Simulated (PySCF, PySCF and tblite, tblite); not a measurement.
# CF3COOCH3 (C₃H₃F₃O₂): conformers and averaged spectra, part 2 of 2

PySCF and tblite. Atoms count from 0. The steps go on from the part before.

## 7. The ensemble: properties at KT2/pcSseg-1 in cyclohexane

Job settings and geometry (Å):

```
{"job": {"study": "conf", "smiles": "COC(=O)C(F)(F)F", "search": {"seed": 1058, "n_embed": 60, "ff_keep": 14, "window": 5.0, "nmax": 4, "temps": [100, 150, 298.15, 450, 600], "t_ref": 298.15, "order": 0.0005, "w0": 100.0}, "level": {"nmr": {"xc": "KT2", "basis": "pcSseg-1", "solvent": "cyclohexane"}, "sp": {"xc": "B3LYP", "basis": "def2-SVP", "solvent": "cyclohexane"}, "j": {"xc": "B3LYP", "basis": {"default": "6-31G*", "H": "pcJ-1", "F": "pcJ-1"}, "nuclei": ["H", "F", "P", "Si", "B"]}, "uv": {"xc": "B3LYP", "basis": "def2-SVPD", "nstates": 6, "ntriplets": 0, "solvent": "cyclohexane"}}, "kind": "conf"}, "charge": 0, "multiplicity": 1}
C     -1.876471    -0.020665    -0.240155
O     -0.486211     0.120526    -0.537994
C      0.349695    -0.104459     0.450704
O      0.085819    -0.413710     1.573046
C      1.808053     0.096789    -0.062074
F      2.699073    -0.124784     0.899571
F      2.083754    -0.735153    -1.073077
F      1.993757     1.343668    -0.510654
H     -2.402872     0.200715    -1.164073
H     -2.086116    -1.038470     0.091807
H     -2.163057     0.678213     0.546934
```

The program printed:

```text
conformer  sym    E(xTB)   E(DFT)   G(298.15 K)  weight  dipole/D
    1     Cs      0.000    0.000    0.000   1.0000    3.255

mean shielding (ppm) by class
class atoms           100 K      150 K   298.15 K      450 K      600 K
  0 C  0            130.141    130.141    130.141    130.141    130.141
  1 O  1            142.434    142.434    142.434    142.434    142.434
  2 C  2             29.831     29.831     29.831     29.831     29.831
  3 O  3             -62.23     -62.23     -62.23     -62.23     -62.23
  4 C  4             61.081     61.081     61.081     61.081     61.081
  5 F  5,6,7        243.318    243.318    243.318    243.318    243.318
  6 H  8,9,10        27.457     27.457     27.457     27.457     27.457
```

Run time: 81 s. Hardware: 1 thread of Arm Neoverse V2, shared host. This counts the runs that the step sums up.

The search (ETKDG and KDG, MMFF94s, GFN2-xTB) embedded 60 structures, kept 1 distinct ones after the force field and 1 after xTB; 1 was carried on (window 5.0 kcal/mol at the search's own energies). Energies: B3LYP/def2-SVP in cyclohexane with D3(BJ).

Conformer by conformer (298 K):

| no. | group | mirror pair | ΔE xTB | ΔE DFT | ΔG | weight (%) | μ (D) | C0–O1–C2–O3 (°) | A, B, C (GHz) |
| --- | --- | --- | --- | --- | --- | --- | --- | --- | --- |
| 1 | Cs | no | 0.00 | 0.00 | 0.00 | 100.0 | 3.25 | 0 | 3.62, 1.51, 1.32 |

Energies in kcal/mol. ΔG holds xTB vibrations and rotation, symmetry numbers and mirror pairs.

Shifts against references run at the same level (¹H TMS 31.61, ¹³C TMS 185.9 ppm of shielding), by class of atoms, at 298 K:

| atoms | environment | average |
| --- | --- | --- |
| C2 | ester carbonyl carbon | 156.1 |
| C4 | CF3 carbon | 124.8 |
| C0 | methyl carbon bonded to O | 55.8 |
| H8, H9, H10 | hydrogen on a methyl carbon bonded to O | 4.16 |
| O3 | ester carbonyl oxygen | -62.2 (σ) |
| O1 | ester alkoxy oxygen | 142.4 (σ) |
| F5, F6, F7 | fluorine of a CF3 group | 243.3 (σ) |

Couplings (Hz, B3LYP/pcJ-1+6-31G*; one pair named for each class), from conformers that hold 100 % of the weight:

| pair | bonds | average |
| --- | --- | --- |
| F5–F6 | 2 | 72.7 |
| H8–H9 | 2 | -12.0 |

Lowest and brightest singlet by conformer (B3LYP/def2-SVPD in cyclohexane): no. 1 5.72 and 7.58 eV.

## 8. Shieldings, conformer 1: HF/def2-SVP

Job settings and geometry (Å):

```
{"job": {"xc": "HF", "basis": "def2-SVP", "kind": "nmr", "pop": false}, "charge": 0, "multiplicity": 1}
C     -1.876471    -0.020665    -0.240155
O     -0.486211     0.120526    -0.537994
C      0.349695    -0.104459     0.450704
O      0.085819    -0.413710     1.573046
C      1.808053     0.096789    -0.062074
F      2.699073    -0.124784     0.899571
F      2.083754    -0.735153    -1.073077
F      1.993757     1.343668    -0.510654
H     -2.402872     0.200715    -1.164073
H     -2.086116    -1.038470     0.091807
H     -2.163057     0.678213     0.546934
```

The program printed:

```text
final grid: 106968 points
cycle   1  E = -562.6312187902  dE =  1.772e+00  |g| = 1.250e+00  |ddm| = 3.416e+00
cycle   2  E = -562.8185679046  dE = -1.873e-01  |g| = 8.761e-01  |ddm| = 1.457e+00
cycle   3  E = -562.9512253922  dE = -1.327e-01  |g| = 1.072e-01  |ddm| = 6.502e-01
cycle   4  E = -562.9541619251  dE = -2.937e-03  |g| = 4.731e-02  |ddm| = 1.146e-01
cycle   5  E = -562.9547519506  dE = -5.900e-04  |g| = 1.218e-02  |ddm| = 5.335e-02
cycle   6  E = -562.9548249003  dE = -7.295e-05  |g| = 5.650e-03  |ddm| = 1.828e-02
cycle   7  E = -562.9548465931  dE = -2.169e-05  |g| = 1.724e-03  |ddm| = 1.382e-02
cycle   8  E = -562.9548485388  dE = -1.946e-06  |g| = 6.392e-04  |ddm| = 3.997e-03
cycle   9  E = -562.9548487631  dE = -2.243e-07  |g| = 1.868e-04  |ddm| = 1.304e-03
cycle  10  E = -562.9548487799  dE = -1.678e-08  |g| = 4.300e-05  |ddm| = 3.673e-04
cycle  11  E = -562.9548487808  dE = -8.852e-10  |g| = 1.476e-05  |ddm| = 6.804e-05
converged SCF energy = -562.9548487808

GIAO shielding tensors (ppm)
atom      isotropic    diamagn.    paramagn.     s11        s22        s33       span
  0 C      151.855     238.704     -86.849    125.592    136.714    193.258     67.665
  1 O      218.635     401.997    -183.362     47.910    300.016    307.979    260.068
  2 C       40.133     254.609    -214.476    -64.542     86.181     98.759    163.301
  3 O      -68.798     396.394    -465.192   -337.040   -238.074    368.719    705.759
  4 C       91.741     239.597    -147.856     85.379     86.930    102.913     17.534
  5 F      323.224     467.110    -143.886    249.137    330.165    390.369    141.231
  6 F      317.849     471.653    -153.804    241.006    318.880    393.660    152.654
  7 F      317.824     471.631    -153.807    240.941    318.864    393.668    152.727
  8 H       28.354      28.798      -0.444     24.154     26.576     34.333     10.180
  9 H       28.402      29.332      -0.930     24.460     26.344     34.401      9.941
 10 H       28.402      29.332      -0.931     24.460     26.344     34.400      9.940
```

It took 4.2 s on 1 thread of Arm Neoverse V2, shared host; peak memory 0.65 GiB.

This run: HOMO -13.57 eV, LUMO 3.59 eV; dipole 3.32 D.

## 9. Single-point energy, conformer 1: BP86/pcseg-1

The job, as its differences from that of step 8:

```diff
@@ -1,2 +1,2 @@
-{"job": {"xc": "HF", "basis": "def2-SVP", "kind": "nmr", "pop": false}, "charge": 0, "multiplicity": 1}
+{"job": {"xc": "BP86", "basis": "pcseg-1", "kind": "sp"}, "charge": 0, "multiplicity": 1}
 C     -1.876471    -0.020665    -0.240155
```

The program printed:

```text
coarse grid: 10552 points
cycle   1  E = -565.6403204628  dE =  1.394e+00  |g| = 1.161e+00  |ddm| = 3.445e+00
cycle   2  E = -564.2631434307  dE =  1.377e+00  |g| = 2.951e+00  |ddm| = 3.070e+00
cycle   3  E = -565.8277543130  dE = -1.565e+00  |g| = 5.481e-01  |ddm| = 2.584e+00
cycle   4  E = -565.8758765347  dE = -4.812e-02  |g| = 2.478e-01  |ddm| = 5.777e-01
cycle   5  E = -565.8870934065  dE = -1.122e-02  |g| = 4.405e-02  |ddm| = 1.789e-01
cycle   6  E = -565.8874616746  dE = -3.683e-04  |g| = 1.620e-02  |ddm| = 4.182e-02
cycle   7  E = -565.8875043698  dE = -4.270e-05  |g| = 4.992e-03  |ddm| = 1.205e-02
cycle   8  E = -565.8875089483  dE = -4.578e-06  |g| = 9.858e-04  |ddm| = 4.319e-03
final grid: 106968 points
cycle   9  E = -566.0045349120  dE = -3.554e-05  |g| = 9.124e-03  |ddm| = 2.570e-02
cycle  10  E = -566.0044927755  dE =  4.214e-05  |g| = 1.749e-02  |ddm| = 1.740e-02
cycle  11  E = -566.0045491485  dE = -5.637e-05  |g| = 2.580e-03  |ddm| = 1.231e-02
cycle  12  E = -566.0045505014  dE = -1.353e-06  |g| = 6.265e-04  |ddm| = 2.046e-03
cycle  13  E = -566.0045505583  dE = -5.690e-08  |g| = 2.380e-04  |ddm| = 6.108e-04
cycle  14  E = -566.0045505709  dE = -1.262e-08  |g| = 3.885e-05  |ddm| = 2.133e-04
cycle  15  E = -566.0045505711  dE = -2.456e-10  |g| = 1.559e-05  |ddm| = 3.473e-05
converged SCF energy = -566.0045505711
```

Wall time 9.8 s (1 thread of Arm Neoverse V2, shared host); peak memory 0.53 GiB.

In short: HOMO -7.37 eV, LUMO -2.00 eV; dipole 3.13 D.

## 10. The ensemble: properties at HF/def2-SVP

Job settings and geometry (Å):

```
{"job": {"study": "conf", "smiles": "COC(=O)C(F)(F)F", "search": {"seed": 1058, "n_embed": 60, "ff_keep": 14, "window": 5.0, "nmax": 4, "temps": [100, 150, 298.15, 450, 600], "t_ref": 298.15, "order": 0.0005, "w0": 100.0}, "level": {"nmr": {"xc": "HF", "basis": "def2-SVP"}, "sp": {"xc": "BP86", "basis": "pcseg-1"}, "change": "HF/def2-SVP; energies BP86/pcseg-1", "top": 4}, "kind": "conf"}, "charge": 0, "multiplicity": 1}
C     -1.876471    -0.020665    -0.240155
O     -0.486211     0.120526    -0.537994
C      0.349695    -0.104459     0.450704
O      0.085819    -0.413710     1.573046
C      1.808053     0.096789    -0.062074
F      2.699073    -0.124784     0.899571
F      2.083754    -0.735153    -1.073077
F      1.993757     1.343668    -0.510654
H     -2.402872     0.200715    -1.164073
H     -2.086116    -1.038470     0.091807
H     -2.163057     0.678213     0.546934
```

The program printed:

```text
conformer  sym    E(xTB)   E(DFT)   G(298.15 K)  weight  dipole/D
    1     Cs      0.000    0.000    0.000   1.0000    3.134

mean shielding (ppm) by class
class atoms           100 K      150 K   298.15 K      450 K      600 K
  0 C  0            151.855    151.855    151.855    151.855    151.855
  1 O  1            218.635    218.635    218.635    218.635    218.635
  2 C  2             40.133     40.133     40.133     40.133     40.133
  3 O  3            -68.798    -68.798    -68.798    -68.798    -68.798
  4 C  4             91.741     91.741     91.741     91.741     91.741
  5 F  5,6,7        319.632    319.632    319.632    319.632    319.632
  6 H  8,9,10        28.386     28.386     28.386     28.386     28.386
```

It took 14 s on 1 thread of Arm Neoverse V2, shared host. This counts the runs that the step sums up.

Against the first level, at 298 K (shieldings, ppm; largest changes first):

| atoms | KT2/pcSseg-1 in cyclohexane | HF/def2-SVP | change |
| --- | --- | --- | --- |
| F5, F6, F7 | 243.3 | 319.6 | +76.3 |
| O1 | 142.4 | 218.6 | +76.2 |
| C4 | 61.1 | 91.7 | +30.7 |
| C0 | 130.1 | 151.9 | +21.7 |
| C2 | 29.8 | 40.1 | +10.3 |
| O3 | -62.2 | -68.8 | -6.6 |
| H8, H9, H10 | 27.46 | 28.39 | +0.93 |

Weights: from B3LYP/def2-SVP in cyclohexane energies 1: 100 %; from BP86/pcseg-1 energies 1: 100 % (with a dispersion term where the level has one and the same thermal terms, so they don't follow from the SCF energies alone). Times: 81 s and 14 s.

## 11. Summary of results

The summary covers parts 1 to 2.

| quantity | value |
| --- | --- |
| conformers | 1; the first in weight is no. 1 (Cs), 100 % at 298 K |
| root-mean-square dipole | 3.25 D |
| averaged ¹³C shifts (KT2/pcSseg-1 in cyclohexane) | 156.1, 124.8, 55.8 ppm |
| averaged ¹H shifts (KT2/pcSseg-1 in cyclohexane) | 4.16 ppm |

In words: The search found one conformer in the window, so the averages are its own values. 
